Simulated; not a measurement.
**BO2, relaxed**

Wanted: the geometry at rest of BO2 (a known structure type filled with other elements, at an estimated volume), relaxing cell and atoms at 20 GPa, and its electronic structure there.

Program: an electronic-structure code. Level of theory: DFT, PBE, no spin polarisation, plane waves, PAW. These are calculated values, not measurements.

## 1. The system as given

The structure is tetragonal, space group P4_2/mnm (No. 136). Conventional cell: a = 4.318 Å, b = 4.318 Å, c = 2.506 Å, α = 90.00°, β = 90.00°, γ = 90.00°. Around B (site symmetry mmm) lie 6 O at 1.74 to 1.84 Å. Around O (site symmetry m2m) lie 3 B at 1.74 to 1.84 Å.

The coordinates stand in the input below.

It starts from an earlier solution of the starting cell (checkpoint.read).

## 2. The walk to rest

File input.yaml:

```yaml
crystal:
  lattice:
    - [4.318032, 0.0, 0.0]
    - [0.0, 4.318032, 0.0]
    - [0.0, 0.0, 2.506388]
  atoms:
    - { symbol: B, position: [0.0, 0.0, 0.0] }
    - { symbol: B, position: [0.5, 0.5, 0.5] }
    - { symbol: O, position: [0.3018, 0.3018, 0.0] }
    - { symbol: O, position: [0.1982, 0.8018, 0.5] }
    - { symbol: O, position: [0.6982, 0.6982, 0.0] }
    - { symbol: O, position: [0.8018, 0.1982, 0.5] }
  symmetry: { tolerance: 0.0003 }
kpoints:
  mp_grid: { grid: [6, 6, 10], shift: [0, 0, 0] }
magnetization:
  spin_polarized: false
scf:
  occupations: { method: fermi_dirac, width: 0.1345 }
  lower_state_search: "off"
hamiltonian:
  pseudopotentials: { kind: paw }
  xc: pbe
basis:
  ecutwfc: 420
  fft_grid_basis: typed
relax:
  max_steps: 40
  cell: { p_target: 20.0 }
  f_tol: 0.03
output:
  forces: true
  stress: true
  eigenvalues: true
  bader: true
  populations: true
  elf: true
  write_potential: true
  volumetric_format: npy
  dos:
    e_range: [-12, 8]
    de: 0.05
    projected: { site_lists: { B: [B], O: [O] } }
  write_density: true
checkpoint:
  read: saved_state
```

Started as:

```console
> dft run input.yaml --threads 2 --pin off --max-ram 3584MiB --backend cpu --events-out ev --progress --plain --runs-dir out
```

Output, shortened:

```text
Warning: checkpoint.read: basis.xc_grid differs: saved 1, current 2 (points along each axis for each point of the dense box; where the key is left out runs that use forces, runs that use the stress, dielectric runs by a finite field, finite-displacement phonons, runs of [...]
Warning: RAYON_NUM_THREADS=2 ignored (pool sized by the plan → 2); use --threads N
[...]
Pseudopotentials: kind: paw
Pseudopotential: B, paw, valence charge 3, recommended cutoff 420 eV (normal), B.paw
Pseudopotential: O, paw, valence charge 6, recommended cutoff 420 eV (normal), O.paw
Functional definition: PBE
[...]
Crystal: 6 atoms, lattice volume = 46.733 Å³
Basis set: ecut = 420 eV, 913 PW (Γ), exchange–correlation on 60×60×36 points (8 copies of the dense FFT grid, shifted against one another)
Bands: 21, of which v1, the nominal top of the filled ones, is band 15 counted from 1 (14 counted from 0)
Symmetry: 16 space group operations
Space group: P42/mnm (ITA 136), of the structure as read, at distance tolerance 1.1e-3 Å
k-points: 60 of 360
[...]
SCF iter   1: F=—  HF=-2575.030188 eV  |F-HF|=—  |Δ(HF+E_count)|=         —  Δρ=2.76e-3  dr2=7.31e-4  ethr=2.28e-6  ⟨swp⟩=2.0  Hψ=7901  notcnv=0
[...]
relax step   1: F+E_penalty+E_count = -2575.03097791 eV  Δ(F+E_penalty+E_count) = +0.000e0 eV  max|allowed force component| = 1.640e0 eV/Å  Δτ_max = 0.0000 Å  P = -36.103 GPa  Ω = 46.733 Å³  (6 SCF iters, dr2 threshold 1.00e-7 eV, accepted)
[...]
relax step   6: F+E_penalty+E_count = -2576.32818020 eV  Δ(F+E_penalty+E_count) = +1.760e-3 eV  max|allowed force component| = 4.414e-3 eV/Å  Δτ_max = 0.0007 Å  P = +20.009 GPa  Ω = 36.627 Å³  energy of the carried Pulay correction = +8.389e-2 eV  (6 SCF iters, dr2 threshold 6.00e-7 eV, accepted)
[...]
relax step   7: F+E_penalty+E_count = -2576.32847503 eV  Δ(F+E_penalty+E_count) = -2.948e-4 eV  max|allowed force component| = 2.270e-4 eV/Å  Δτ_max = 0.0002 Å  P = +20.000 GPa  Ω = 36.629 Å³  energy of the carried Pulay correction = +8.387e-2 eV  (7 SCF iters, accepted)
[...]
```

## 3. More of the same log: semilocal partner

Output, continued:

```text
iter 1 solved again at ethr=2.56e-7 eV; its pass at ethr=3.10e-3 eV (dr2=7.68e-5 eV) is discarded
SCF iter   1: F=—  HF=-2576.304384 eV  |F-HF|=—  |Δ(HF+E_count)|=         —  Δρ=1.26e-3  dr2=7.45e-5  ethr=2.56e-7  ⟨swp⟩=3.0  Hψ=8846  notcnv=0
SCF iter   2: F=—  HF=-2576.304443 eV  |F-HF|=—  |Δ(HF+E_count)|=   5.87e-5  Δρ=6.39e-4  dr2=1.74e-5  ethr=2.48e-7  ⟨swp⟩=2.5  Hψ=2229  notcnv=0
SCF iter   3: F=—  HF=-2576.304480 eV  |F-HF|=—  |Δ(HF+E_count)|=   3.73e-5  Δρ=8.94e-5  dr2=5.73e-7  ethr=5.79e-8  ⟨swp⟩=2.2  Hψ=2071  notcnv=0
SCF iter   4: F=—  HF=-2576.304482 eV  |F-HF|=—  |Δ(HF+E_count)|=   1.64e-6  Δρ=6.32e-6  dr2=1.28e-8  ethr=1.91e-9  ⟨swp⟩=2.4  Hψ=2195  notcnv=0
SCF iter   5: F=—  HF=-2576.304482 eV  |F-HF|=—  |Δ(HF+E_count)|=  8.79e-10  Δρ=1.47e-6  dr2=9.99e-10  ethr=4.28e-11  ⟨swp⟩=2.7  Hψ=2177  notcnv=0
SCF iter   6: F=-2576.304482 eV  HF=-2576.304482 eV  |F-HF|=1.86e-11  |Δ(HF+E_count)|=  2.57e-10  Δρ=3.22e-7  dr2=3.23e-11  ethr=1.00e-12  ⟨swp⟩=4.2  Hψ=6460  notcnv=0
SCF 8 converged in 6 iterations: F = -2576.304482 eV  dr2 = 3.23e-11
relax step   8: F+E_penalty+E_count = -2576.30448169 eV  Δ(F+E_penalty+E_count) = +2.399e-2 eV  max|allowed force component| = 6.172e-4 eV/Å  Δτ_max = 0.0000 Å  P = +18.472 GPa  Ω = 36.629 Å³  stress off target by 1.54e0 GPa  SCF on the basis re-selected at this cell (its energy is not comparable with the rows above)  (6 SCF iters)
basis re-selected at this cell: Δ(F+E_penalty+E_count) = +2.399e-2 eV, ΔP = -1.528 GPa vs the last step (what re-selecting the basis moved, of the pressure what is left beyond the Pulay correction that the steps carried, after the strain that the cell walked since its last selection, with what the two solves' SCF thresholds leave and, on support functions, any second-order correction that the steps lacked; it is no measure of the basis error at this ecutwfc). The dense FFT grid was sized anew with the basis: this SCF ran on 27×27×18 points, the steps before it on 30×30×18, so part of this shift can come from that change (see relax.cell in the input reference). This SCF's stress stands 1.54e0 GPa from its target on what of the cell is left free (relax.cell.stress_tol is 5.00e-2 GPa) and its largest allowed force component is 6.17e-4 eV/Å (relax.f_tol is 3.00e-2 eV/Å): not within both, so this SCF does not close the relaxation
Crystal: 6 atoms, lattice volume = 36.429 Å³
Basis set: ecut = 420 eV, 697 PW (Γ), exchange–correlation on 54×54×36 points (8 copies of the dense FFT grid, shifted against one another)
iter 1 solved again at ethr=1.44e-6 eV; its pass at ethr=3.10e-3 eV (dr2=4.32e-4 eV) is discarded
SCF iter   1: F=—  HF=-2576.282230 eV  |F-HF|=—  |Δ(HF+E_count)|=         —  Δρ=1.37e-3  dr2=3.83e-4  ethr=1.44e-6  ⟨swp⟩=2.2  Hψ=7038  notcnv=0
preconditioner: auto → Kerker (q_TF=auto, 2.641 Å⁻¹)  [metal: Δε(μ)=0.027 eV  Ē_g=17.816 eV  σ=0.135 eV  W_gap=0.05  n_scr=10 (ndim 8)  ℏωp=33.7 eV  f_vac=0.000  D(μ)=3.44/eV (n_scr^D=38)]
SCF iter   2: F=—  HF=-2576.282124 eV  |F-HF|=—  |Δ(HF+E_count)|=   1.06e-4  Δρ=6.89e-4  dr2=1.10e-4  ethr=1.28e-6  ⟨swp⟩=2.0  Hψ=1921  notcnv=0
SCF iter   3: F=—  HF=-2576.282102 eV  |F-HF|=—  |Δ(HF+E_count)|=   2.13e-5  Δρ=1.53e-4  dr2=7.41e-6  ethr=3.66e-7  ⟨swp⟩=2.0  Hψ=2185  notcnv=0
iter 4 did not close the SCF: its close was put off for the readings that it lacked (scf_convergence_deferred on its scf_iter line)
SCF iter   4: F=-2576.282103 eV  HF=-2576.282103 eV  |F-HF|=1.13e-7  |Δ(HF+E_count)|=   7.72e-7  Δρ=2.97e-5  dr2=3.28e-7  ethr=2.47e-8  ⟨swp⟩=2.0  Hψ=2147  notcnv=0
iter 5 did not close the SCF: its close was put off for the readings that it lacked (scf_convergence_deferred on its scf_iter line)
SCF iter   5: F=-2576.282103 eV  HF=-2576.282103 eV  |F-HF|=4.59e-9  |Δ(HF+E_count)|=   1.69e-7  Δρ=6.12e-6  dr2=1.29e-8  ethr=1.09e-9  ⟨swp⟩=2.6  Hψ=2291  notcnv=0
SCF iter   6: F=-2576.282103 eV  HF=-2576.282103 eV  |F-HF|=1.95e-10  |Δ(HF+E_count)|=   6.70e-9  Δρ=1.16e-6  dr2=3.14e-10  ethr=4.30e-11  ⟨swp⟩=4.9  Hψ=7167  notcnv=0
SCF 9 converged in 6 iterations: F = -2576.282103 eV  dr2 = 3.14e-10
relax step   9: F+E_penalty+E_count = -2576.28210336 eV  Δ(F+E_penalty+E_count) = +2.238e-2 eV  max|allowed force component| = 4.309e-4 eV/Å  Δτ_max = 0.0030 Å  P = +20.048 GPa  Ω = 36.429 Å³  energy of the carried Pulay correction = +1.736e-3 eV  (6 SCF iters, dr2 threshold 6.00e-7 eV, accepted)
Crystal: 6 atoms, lattice volume = 36.434 Å³
iter 1 solved again at ethr=1.09e-9 eV; its pass at ethr=3.10e-3 eV (dr2=3.28e-7 eV) is discarded
SCF iter   1: F=—  HF=-2576.282796 eV  |F-HF|=—  |Δ(HF+E_count)|=         —  Δρ=3.78e-5  dr2=3.00e-7  ethr=1.09e-9  ⟨swp⟩=2.0  Hψ=6764  notcnv=0
preconditioner: auto → Kerker (q_TF=auto, 2.641 Å⁻¹)  [metal: Δε(μ)=0.027 eV  Ē_g=17.813 eV  σ=0.135 eV  W_gap=0.05  n_scr=10 (ndim 8)  ℏωp=33.7 eV  f_vac=0.000  D(μ)=3.44/eV (n_scr^D=38)]
SCF iter   2: F=—  HF=-2576.282775 eV  |F-HF|=—  |Δ(HF+E_count)|=   2.10e-5  Δρ=1.95e-5  dr2=9.00e-8  ethr=1.00e-9  ⟨swp⟩=2.8  Hψ=2365  notcnv=0
iter 3 did not close the SCF: its close was put off for the readings that it lacked (scf_convergence_deferred on its scf_iter line)
SCF iter   3: F=-2576.282775 eV  HF=-2576.282775 eV  |F-HF|=3.96e-11  |Δ(HF+E_count)|=   1.63e-8  Δρ=4.26e-6  dr2=5.74e-9  ethr=3.00e-10  ⟨swp⟩=2.1  Hψ=2191  notcnv=0
iter 4 did not close the SCF: its close was put off for the readings that it lacked (scf_convergence_deferred on its scf_iter line)
SCF iter   4: F=-2576.282775 eV  HF=-2576.282775 eV  |F-HF|=8.09e-11  |Δ(HF+E_count)|=  6.13e-10  Δρ=8.02e-7  dr2=2.45e-10  ethr=1.91e-11  ⟨swp⟩=2.0  Hψ=2125  notcnv=0
iter 5 did not close the SCF: its close was put off for the readings that it lacked (scf_convergence_deferred on its scf_iter line)
SCF iter   5: F=-2576.282775 eV  HF=-2576.282775 eV  |F-HF|=6.82e-12  |Δ(HF+E_count)|=  1.18e-10  Δρ=2.44e-7  dr2=1.84e-11  ethr=1.00e-12  ⟨swp⟩=2.9  Hψ=2336  notcnv=0
SCF iter   6: F=-2576.282775 eV  HF=-2576.282775 eV  |F-HF|=0.00e0  |Δ(HF+E_count)|=  9.55e-12  Δρ=4.39e-8  dr2=5.56e-13  ethr=1.00e-12  ⟨swp⟩=4.0  Hψ=5322  notcnv=0
SCF 10 converged in 6 iterations: F = -2576.282775 eV  dr2 = 5.56e-13
relax step  10: F+E_penalty+E_count = -2576.28277536 eV  Δ(F+E_penalty+E_count) = -6.720e-4 eV  max|allowed force component| = 1.529e-5 eV/Å  Δτ_max = 0.0001 Å  P = +20.001 GPa  Ω = 36.434 Å³  energy of the carried Pulay correction = +1.687e-3 eV  (6 SCF iters, accepted)
[... 14 lines left out ...]
relax step  11: F+E_penalty+E_count = -2576.28126575 eV  Δ(F+E_penalty+E_count) = +1.510e-3 eV  max|allowed force component| = 7.768e-5 eV/Å  Δτ_max = 0.0000 Å  P = +19.937 GPa  Ω = 36.434 Å³  stress off target by 7.49e-2 GPa  SCF on the basis re-selected at this cell (its energy is not comparable with the rows above)  (8 SCF iters)
[... 12 lines left out ...]
relax step  12: F+E_penalty+E_count = -2576.28024545 eV  Δ(F+E_penalty+E_count) = +1.020e-3 eV  max|allowed force component| = 5.936e-5 eV/Å  Δτ_max = 0.0002 Å  P = +19.999 GPa  Ω = 36.426 Å³  energy of the carried Pulay correction = +7.582e-5 eV  (6 SCF iters, accepted)
iter 1 solved again at ethr=2.81e-8 eV; its pass at ethr=3.10e-3 eV (dr2=8.42e-6 eV) is discarded
SCF iter   1: F=—  HF=-2576.280109 eV  |F-HF|=—  |Δ(HF+E_count)|=         —  Δρ=6.77e-6  dr2=2.26e-9  ethr=2.81e-8  ⟨swp⟩=3.6  Hψ=9331  notcnv=0
SCF iter   2: F=—  HF=-2576.280089 eV  |F-HF|=—  |Δ(HF+E_count)|=   1.97e-5  Δρ=3.65e-6  dr2=5.99e-10  ethr=7.53e-12  ⟨swp⟩=3.1  Hψ=2794  notcnv=0
iter 3 did not close the SCF: its close was put off for the readings that it lacked (scf_convergence_deferred on its scf_iter line)
SCF iter   3: F=-2576.280089 eV  HF=-2576.280089 eV  |F-HF|=4.27e-11  |Δ(HF+E_count)|=   1.44e-9  Δρ=5.78e-7  dr2=2.68e-11  ethr=2.00e-12  ⟨swp⟩=2.0  Hψ=2171  notcnv=0
iter 4 did not close the SCF: its close was put off for the readings that it lacked (scf_convergence_deferred on its scf_iter line)
SCF iter   4: F=-2576.280089 eV  HF=-2576.280089 eV  |F-HF|=5.46e-12  |Δ(HF+E_count)|=  4.46e-11  Δρ=1.57e-7  dr2=1.56e-12  ethr=1.00e-12  ⟨swp⟩=1.0  Hψ=1260  notcnv=0
iter 5 did not close the SCF: its close was put off for the readings that it lacked (scf_convergence_deferred on its scf_iter line)
SCF iter   5: F=-2576.280089 eV  HF=-2576.280089 eV  |F-HF|=9.09e-13  |Δ(HF+E_count)|=  5.00e-12  Δρ=4.32e-8  dr2=2.25e-13  ethr=1.00e-12  ⟨swp⟩=1.0  Hψ=1260  notcnv=0
iter 6 did not close the SCF: its close was put off for the readings that it lacked (scf_convergence_deferred on its scf_iter line)
SCF iter   6: F=-2576.280089 eV  HF=-2576.280089 eV  |F-HF|=4.55e-13  |Δ(HF+E_count)|=  4.55e-13  Δρ=9.83e-9  dr2=2.02e-14  ethr=1.00e-12  ⟨swp⟩=1.0  Hψ=1260  notcnv=0
SCF iter   7: F=-2576.280089 eV  HF=-2576.280089 eV  |F-HF|=0.00e0  |Δ(HF+E_count)|=    0.00e0  Δρ=3.21e-9  dr2=1.01e-15  ethr=1.00e-12  ⟨swp⟩=2.3  Hψ=3738  notcnv=0
SCF 13 converged in 7 iterations: F = -2576.280089 eV  dr2 = 1.01e-15
relax step  13: F+E_penalty+E_count = -2576.28008902 eV  Δ(F+E_penalty+E_count) = +1.564e-4 eV  max|allowed force component| = 6.210e-5 eV/Å  Δτ_max = 0.0000 Å  P = +19.996 GPa  Ω = 36.426 Å³  stress off target by 6.03e-3 GPa  SCF on the basis re-selected at this cell (its energy is not comparable with the rows above)  (7 SCF iters)
basis re-selected at this cell: Δ(F+E_penalty+E_count) = +1.564e-4 eV, ΔP = -0.003 GPa vs the last step (what re-selecting the basis moved, of the pressure what is left beyond the Pulay correction that the steps carried, after the strain that the cell walked since its last selection, with what the two solves' SCF thresholds leave and, on support functions, any second-order correction that the steps lacked; it is no measure of the basis error at this ecutwfc). This SCF's stress stands 6.03e-3 GPa from its target on what of the cell is left free (relax.cell.stress_tol is 5.00e-2 GPa) and its largest allowed force component is 6.21e-5 eV/Å (relax.f_tol is 3.00e-2 eV/Å): within both
SCF converged after 7 iterations
Free energy (F): -2576.280089 eV
Harris-Foulkes:  -2576.280089 eV  (|F-HF|=0.00e0)
Internal energy: -2576.077734 eV  (E = F + TS)
E sigma→0 (E₀):  -2576.178912 eV
Entropy (-TS):   -0.202355 eV (-33.726 meV/atom)
Fermi energy:    9.246632 eV
--- Per-component energies (eV) ---
  E_band       = 36.888867
  E_kinetic    = 803.902245
  E_local      = -1071.022685  (includes V_loc(G=0)·N_el)
  E_nonlocal   = 214.688384
  E_hartree    = 344.817105
  E_xc         = -358.391956
  E_vxc        = -452.249468  (∫ρ·V_xc dr)
  E_paw        = -789.239161  (= ΣΔE_a)
  E_vpaw       = -148.073895  (= ΣTr[D̂ρ^β])
  E_aug_tail   = 0.010075  (compensation charges beyond the density's cutoff)
  E_ewald      = -1720.841742
  E_smearing   = -0.202355  (= −TS)
  E_closure    = -0.000000  (closes the sum)
  Σ components = -2576.280089   (vs F -2576.280089, Δ=0.00e0)
--- Forces (eV/Å), atoms counted from 1 ---
  atom   1  B      0.00000000     0.00000000    -0.00000000
  atom   2  B      0.00000000     0.00000000    -0.00000000
  atom   3  O     -0.00006210    -0.00006210     0.00000000
  atom   4  O      0.00006210    -0.00006210     0.00000000
  atom   5  O      0.00006210     0.00006210    -0.00000000
  atom   6  O     -0.00006210     0.00006210    -0.00000000
  max |Σ_I F_I| component: 1.39e-17 eV/Å
--- Stress (GPa, compression-positive) ---
       19.993975      -0.000000      -0.000000
       -0.000000      19.993975      -0.000000
       -0.000000      -0.000000      19.999179
  P = ⅓ Tr σ = 19.9957 GPa (199.957 kbar)
--- Band table (eV; the first three rows and the last of 60) ---
  k-point 0: bands = ["-13.5933", "-9.1305", "-9.1305", "-8.5538", "-0.4818", "2.9641", "2.9641", "3.2457", "4.7618", "6.2732", "7.8657", "8.7014", "8.7014", "9.9224", "9.9224", "10.5934", "18.9214", "19.6652", "19.6652", "20.4920", "20.6925"]
  k-point 1: bands = ["-13.4311", "-8.9992", "-8.9992", "-8.5382", "-0.4548", "3.1347", "3.1347", "3.4231", "4.3416", "5.7100", "7.7240", "7.8778", "7.8778", "9.9231", "9.9231", "10.4584", "19.1824", "20.2562", "20.2562", "20.7295", "21.2407"]
  k-point 2: bands = ["-12.9548", "-8.6299", "-8.6299", "-8.5468", "-0.4461", "3.5667", "3.6260", "3.6260", "3.9461", "4.3686", "6.1750", "6.1750", "7.2443", "9.6682", "9.6682", "10.0349", "19.3530", "21.2065", "21.2065", "21.4568", "22.4320"]
  k-point 59: bands = ["-9.7077", "-9.7077", "-7.7603", "-7.7603", "-1.1379", "-1.1379", "1.0939", "1.0939", "6.1612", "6.1612", "6.3497", "6.3497", "8.4127", "8.4127", "8.7911", "8.7911", "19.0065", "19.0065", "21.2315", "21.2315", "23.1013"]
--- Relaxed structure (10 steps of the walk, 10 accepted, 3 SCFs on fresh bases) ---
  F+E_penalty+E_count = -2576.28008902 eV   max|allowed force component| = 6.210e-5 eV/Å   (the final SCF, on the basis selected at the relaxed cell)
  cell:  # Å, volume = 36.4256 Å³
    - [3.9005080777946888, 7.332244141397937e-33, 0.0]
    - [7.332244141397937e-33, 3.9005080777946888, 0.0]
    - [0.0, 0.0, 2.3942197531460074]
  atoms:
    - { symbol: B, position: [-6.747966060823057e-19, 1.3260537956733694e-19, 0.0] }
    - { symbol: B, position: [0.49999999999999994, 0.49999999999999994, 0.5] }
    - { symbol: O, position: [0.30916245498933026, 0.30916245498933026, 0.0] }
    - { symbol: O, position: [0.19083754501066963, 0.80916245498933, 0.5] }
    - { symbol: O, position: [0.6908375450106697, 0.6908375450106697, 0.0] }
    - { symbol: O, position: [0.80916245498933, 0.19083754501066963, 0.5] }
--- Löwdin populations: 6 sites ---
  site symbol       q [e]
     0      B      2.4702
     1      B      2.4702
     2      O      6.2251
     3      O      6.2251
     4      O      6.2251
     5      O      6.2251
  spilling = 0.005306 (of n_electrons = 30.000000)
--- Bader charges: 6 sites ---
  site symbol  charge [e]  shift [e]
     0      B      2.2884     0.0004
     1      B      2.2884     0.0004
     2      O     -1.1442     0.0002
     3      O     -1.1442     0.0002
     4      O     -1.1442     0.0002
     5      O     -1.1442     0.0002
  estimated error of the sums over rays = 2.6e-4 e
```

Wall time 26 s (2 threads of Intel Xeon 6975P-C (Granite Rapids), shared host); peak memory 0.41 GiB.

Step by step:

```
step  energy from step 1 (eV/cell)  largest force component (eV/Å)  pressure (GPa)  volume (Å³)
   1                        0.0000                          1.6402          -36.10        46.73
   2                       -1.2196                          0.8164          -16.49        41.68
   3                       -1.1831                          0.2432           29.42        35.89
   4                       -1.3119                          0.0302           19.49        36.76
   5                       -1.2990                          0.0131           19.86        36.64
   6                       -1.2972                          0.0044           20.01        36.63
   7                       -1.2975                          0.0002           20.00        36.63
   8                       -1.2735                          0.0006           18.47        36.63
   9                       -1.2511                          0.0004           20.05        36.43
  10                       -1.2518                          0.0000           20.00        36.43
  11                       -1.2503                          0.0001           19.94        36.43
  12                       -1.2493                          0.0001           20.00        36.43
  13                       -1.2491                          0.0001           20.00        36.43
```

Step 1 is the start. Steps 8, 11, 13 repeat the geometry before on a plane-wave basis chosen anew for that cell, so the energy can jump there without any move; the table keeps such jumps.

| input's cell | before | after | change |
| --- | --- | --- | --- |
| a (Å) | 4.318 | 3.901 | -9.7 % |
| b (Å) | 4.318 | 3.901 | -9.7 % |
| c (Å) | 2.506 | 2.394 | -4.5 % |
| volume (Å³/atom) | 7.79 | 6.07 | -22.1 % |

The largest move, 0.04 Å, apart from the change of the cell, is shared by several atoms, O3 among them.

With a target pressure of 20 GPa the walk minimises the enthalpy, not the energy.

## 4. States by energy

States per cell by energy window, from dos.tsv and pdos.tsv (tetrahedra; eV from the Fermi level):

```
from    to  total   B p   O p
-8.0  -7.0   1.69  0.33  1.19
-7.0  -6.0   1.82  0.36  1.30
-6.0  -5.0   2.10  0.35  1.56
-5.0  -4.0   1.99  0.29  1.55
-4.0  -3.0   1.86  0.21  1.52
-3.0  -2.0   2.69  0.19  2.37
-2.0  -1.0   2.74  0.10  2.54
-1.0   0.0   4.31  0.06  4.19
 0.0   1.0   1.88  0.01  1.84
 1.0   2.0   0.07  0.00  0.07
 2.0   3.0   0.00  0.00  0.00
 3.0   4.0   0.00  0.00  0.00
 4.0   5.0   0.00  0.00  0.00
```

## 5. Atomic charges

By element, from the tables in the log (a charge is positive for electrons lost): Löwdin charges also hold the electrons that the projection spills.

```
element  atoms  Bader charge (e)  Bader volume (Å³)  Löwdin charge (e)
      B      2             +2.29                1.4              +0.53
      O      4             -1.14                8.4              -0.22
```

The Löwdin projection spills 0.5 % of the electrons and depends on the orbitals chosen; where it disagrees with Bader's partition, neither is an observable.

## 6. Maps of the fields

Maps in the plane spanned by a and b at height 0.000 along c (axes of the input's cell), one cell: a runs left to right (12 points from zero), b bottom to top (12 points), 90° apart. Near the nuclei they are pseudo-fields.

Valence density. Values in e/Å³, 12 rows by 12 columns:
```
0.47 0.60 0.47 0.25 0.12 0.09 0.14 0.29 0.49 0.58 0.60 0.56
0.47 0.47 0.38 0.23 0.13 0.14 0.36 1.11 2.25 2.05 1.09 0.60
0.28 0.25 0.23 0.17 0.13 0.20 0.76 3.26 6.44 5.58 2.05 0.58
0.17 0.12 0.13 0.13 0.13 0.24 0.92 3.94 7.31 6.44 2.25 0.49
0.10 0.09 0.14 0.20 0.24 0.30 0.65 2.01 3.94 3.26 1.11 0.29
0.08 0.14 0.36 0.76 0.92 0.65 0.47 0.65 0.92 0.76 0.36 0.14
0.10 0.29 1.11 3.26 3.94 2.01 0.65 0.30 0.24 0.20 0.14 0.09
0.17 0.49 2.25 6.44 7.31 3.94 0.92 0.24 0.13 0.13 0.13 0.12
0.28 0.58 2.05 5.58 6.44 3.26 0.76 0.20 0.13 0.17 0.23 0.25
0.47 0.60 1.09 2.05 2.25 1.11 0.36 0.14 0.13 0.23 0.38 0.47
0.47 0.56 0.60 0.58 0.49 0.29 0.14 0.09 0.12 0.25 0.47 0.60
0.18 0.47 0.47 0.28 0.17 0.10 0.08 0.10 0.17 0.28 0.47 0.47
```

ELF. Ten even steps from '0' (0.00) to '9' (0.85):
```
023100156662
232100599996
111001896896
000001783696
000111388995
015873137851
059988311100
069638710000
169869810011
269999500123
026665100132
002100000120
```

Atoms within 0.2 Å of the plane, in fractions of a and b: B at (1.00, 0.00), O at (0.31, 0.31), O at (0.69, 0.69).

[end of part 1 of 2]
